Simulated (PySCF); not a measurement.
# One shape, several levels: the pair HSe···HSe

Wanted: a comparison of 6 runs (B2PLYP/STO-3G, PBE0/STO-3G, UPBE0/STO-3G, wB97X-V/STO-3G, QCISD(T)/STO-3G, FCI/STO-3G) of the pair HSe···HSe. 

The results are computed with PySCF 2.14.0.

12 further runs of the same task are left out: 4 that didn't finish, 8 set aside as unsound or not needed.

## (1) The structure to begin with

H2Se2: 4 atoms, total charge 0, spin state singlet. The Se1–Se2 distance was set to 4.099 Å, away from the relaxed value.

Bond lengths: Se1–H3 1.458 Å, Se2–H4 1.458 Å.

## (2) A single-point energy at B2PLYP/STO-3G (run 1)

The input, job.py:

```python
from pyscf import gto, dft, mp

mol = gto.M(
    atom='''
Se    -2.711003    -0.282013    -1.259710
Se     1.180770    -0.391040     0.023760
H     -2.837813     1.166497    -1.361030
H      0.908650    -0.396530     1.456110
''',
    max_memory=1860,
    spin=0,
    verbose=3,
    charge=0,
    basis='sto-3g',
)

mf = dft.RKS(mol, xc='0.53*HF + 0.47*B88, 0.73*LYP')
mf.conv_tol = 1e-10
mf.grids.level = 5
mf.kernel()
if not mf.converged:
    mf = mf.newton().run(mf.mo_coeff, mf.mo_occ)

pt = mp.MP2(mf, frozen=18).run()
e_final = mf.e_tot + 0.27 * pt.e_corr
print('PT2 part  %.8f' % (0.27 * pt.e_corr))
print('E = %.10f Eh' % e_final)
```

Command:

```console
$ OMP_NUM_THREADS=1 python job.py
```

Output:

```text
converged SCF energy = -4750.0920527237
E(RMP2) = -4750.29843525036  E_corr = -0.20638252665889
E(SCS-RMP2) = -4750.33767688143  E_corr = -0.245624157732699
PT2 part  -0.05572328
E = -4750.1477760059 Eh
```

Run time: 2.9 s. Hardware: 1 thread of Intel Xeon 6975P-C (Granite Rapids), shared host; peak memory 0.23 GiB.

## (3) A single-point energy at PBE0/STO-3G (run 2)

The input, job.py:

```python
from pyscf import gto, dft

mol = gto.M(
    atom='''
Se    -2.711003    -0.282013    -1.259710
Se     1.180770    -0.391040     0.023760
H     -2.837813     1.166497    -1.361030
H      0.908650    -0.396530     1.456110
''',
    charge=0,
    verbose=4,
    basis='sto-3g',
    spin=0,
    max_memory=1860,
)

mf = dft.RKS(mol)
mf.xc = 'pbe0'
mf.grids.level = 5
mf.conv_tol = 1e-10
mf.kernel()
if not mf.converged:
    mf = mf.newton().run(mf.mo_coeff, mf.mo_occ)

energy = mf.e_tot
print('Final energy', energy)
```

Command:

```console
$ OMP_NUM_THREADS=1 python job.py
```

Output:

```text
PySCF version 2.14.0

[... 71 lines left out ...]
converged SCF energy = -4750.34903417878
Final energy -4750.349034178777
```

It took 2.6 s on 1 thread of Intel Xeon 6975P-C (Granite Rapids), shared host; peak memory 0.24 GiB.

Run 3 isn't shown in full; the table further down has it.

## (4) The energy at wB97X-V/STO-3G (run 4)

The input, mol.xyz:

```xyz
4

Se    -2.711003    -0.282013    -1.259710
Se     1.180770    -0.391040     0.023760
H     -2.837813     1.166497    -1.361030
H      0.908650    -0.396530     1.456110
```

The input, calc.py:

```python
from pyscf import gto, dft

mol = gto.Mole()
mol.atom = 'mol.xyz'
mol.max_memory = 1860
mol.spin = 0
mol.basis = 'sto-3g'
mol.verbose = 4
mol.build()

mf = dft.RKS(mol, xc='wb97x-v')
mf.grids.level = 5
mf.conv_tol = 1e-10
mf.nlcgrids.level = 1
mf.kernel()
if not mf.converged:
    mf = mf.newton().run(mf.mo_coeff, mf.mo_occ)

etot = mf.e_tot
print('E(%s) = %.9f' % ('WB97X-V', etot))
```

Command:

```console
$ OMP_NUM_THREADS=1 python calc.py
```

Output:

```text
PySCF version 2.14.0

[... 85 lines left out ...]
converged SCF energy = -4750.42630795443
E(WB97X-V) = -4750.426307954
```

Run time: 19 s. Hardware: 1 thread of Intel Xeon 6975P-C (Granite Rapids), shared host; peak memory 0.24 GiB.

Run 5 isn't shown in full; the table further down has it.

## (5) A single-point energy at FCI/STO-3G (run 6)

The input, job.py:

```python
from pyscf import gto, mcscf

system = gto.M(
    atom='''
Se    -2.711003    -0.282013    -1.259710
Se     1.180770    -0.391040     0.023760
H     -2.837813     1.166497    -1.361030
H      0.908650    -0.396530     1.456110
''',
    max_memory=1860,
    spin=0,
    basis='sto-3g',
    charge=0,
    verbose=4,
)

mf = system.RHF()
mf.conv_tol = 1e-10
mf.kernel()
if not mf.converged:
    mf = mf.newton().run(mf.mo_coeff, mf.mo_occ)

cas = mcscf.CASCI(mf, mf.mo_coeff.shape[-1] - 18, (system.nelec[0] - 18, system.nelec[1] - 18))  # full CI above the frozen core
cas.fix_spin_(ss=0.0)
cas.kernel()
e_tot = cas.e_tot
print(f'total energy: {e_tot:.8f} hartree')
```

Command:

```console
$ OMP_NUM_THREADS=1 python job.py
```

Output:

```text
PySCF version 2.14.0

[... 60 lines left out ...]
converged SCF energy = -4748.04766593858
[... 1 line left out ...]
******** <class 'pyscf.mcscf.casci.CASCI'> ********
CAS (17e+17e, 20o), ncore = 18, nvir = 0
natorb = False
canonicalization = True
sorting_mo_energy = False
******** <class 'pyscf.fci.addons.SpinPenaltyFCISolver'> ********
max. cycles = 200
conv_tol = 1e-08
davidson only = True
linear dependence = 1e-12
level shift = 0.001
max iter space = 12
nroots = 1
pspace_size = 400
spin = None
Density matrix diagonal elements [1.99996333 1.99996327 1.99999463 1.99999464 1.999998   1.999998
 1.99999789 1.99999789 1.9999885  1.99998848 1.99232252 1.99191707
 1.97297961 1.97240444 1.89858486 1.88247939 1.20609425 1.01328038
 0.03506864 0.0349842 ]
CASCI converged
CASCI E = -4748.24146021308  E(CI) = -306.295083078814  S^2 = 0.0000000
total energy: -4748.24146021 hartree
```

It took 3.3 min on 1 thread of Intel Xeon 6975P-C (Granite Rapids), shared host; peak memory 0.4 GiB.

## (6) All runs side by side

| run | level | frozen core orbitals | follow instability | energy (Eh) | dipole moment (D) of the reference | HOMO energy (eV) | LUMO energy (eV) | wall time |
| --- | --- | --- | --- | --- | --- | --- | --- | --- |
| 1 | B2PLYP/STO-3G | 18 | – | -4750.147776 | 1.45 | -4.70 | -2.21 | 2.9 s |
| 2 | PBE0/STO-3G | – | – | -4750.349034 | 1.52 | -4.31 | -3.16 | 2.6 s |
| 3 | UPBE0/STO-3G | – | yes | -4750.400857 | 1.51 | -3.99 | -1.36 | 21 s |
| 4 | wB97X-V/STO-3G | – | – | -4750.426308 | 1.51 | -5.88 | -1.68 | 19 s |
| 5 | QCISD(T)/STO-3G | 18 | – | -4748.241630 | 1.54 | -5.05 | -0.73 | 0.85 s |
| 6 | FCI/STO-3G | 18 | – | -4748.241460 | 1.54 | -5.05 | -0.73 | 3.3 min |

## (7) What came out

```
                                           quantity           value
                                run 6: total energy  -4748.24146 Eh
        run 6: dipole moment (Hartree–Fock density)          1.54 D
         run 6: HOMO energy (Hartree–Fock orbitals)        -5.05 eV
         run 6: LUMO energy (Hartree–Fock orbitals)        -0.73 eV
       run 6: HOMO–LUMO gap (Hartree–Fock orbitals)         4.32 eV
run 6: correlation energy (18 core orbitals frozen)      -193.8 mEh
```

In words: Against full CI in this basis: QCISD(T) -0.2 mEh. Over runs 1, 2, 3, 4 the dipole moment (its size) runs from 1.45 D (B2PLYP/STO-3G) to 1.52 D (PBE0/STO-3G). A double hybrid's value is that of its SCF part. Over runs 1, 2, 3, 4 the HOMO–LUMO gap runs from 1.14 eV (PBE0/STO-3G) to 4.20 eV (wB97X-V/STO-3G). Totals of different functionals can't be ranked against each other. In runs 1, 2, 3, 4, 5, 6 the basis is minimal, so the values are rough. In runs 1, 2, 4, 5 a closed-shell determinant meets a far-stretched bond, which it describes badly. Spin contamination of the reference: run 3 ⟨S²⟩ = 0.99. Where it is this large, the reference is a mixture of spin states, and values that rest on it are in doubt. All runs together took 4.1 min, the longest 3.3 min.
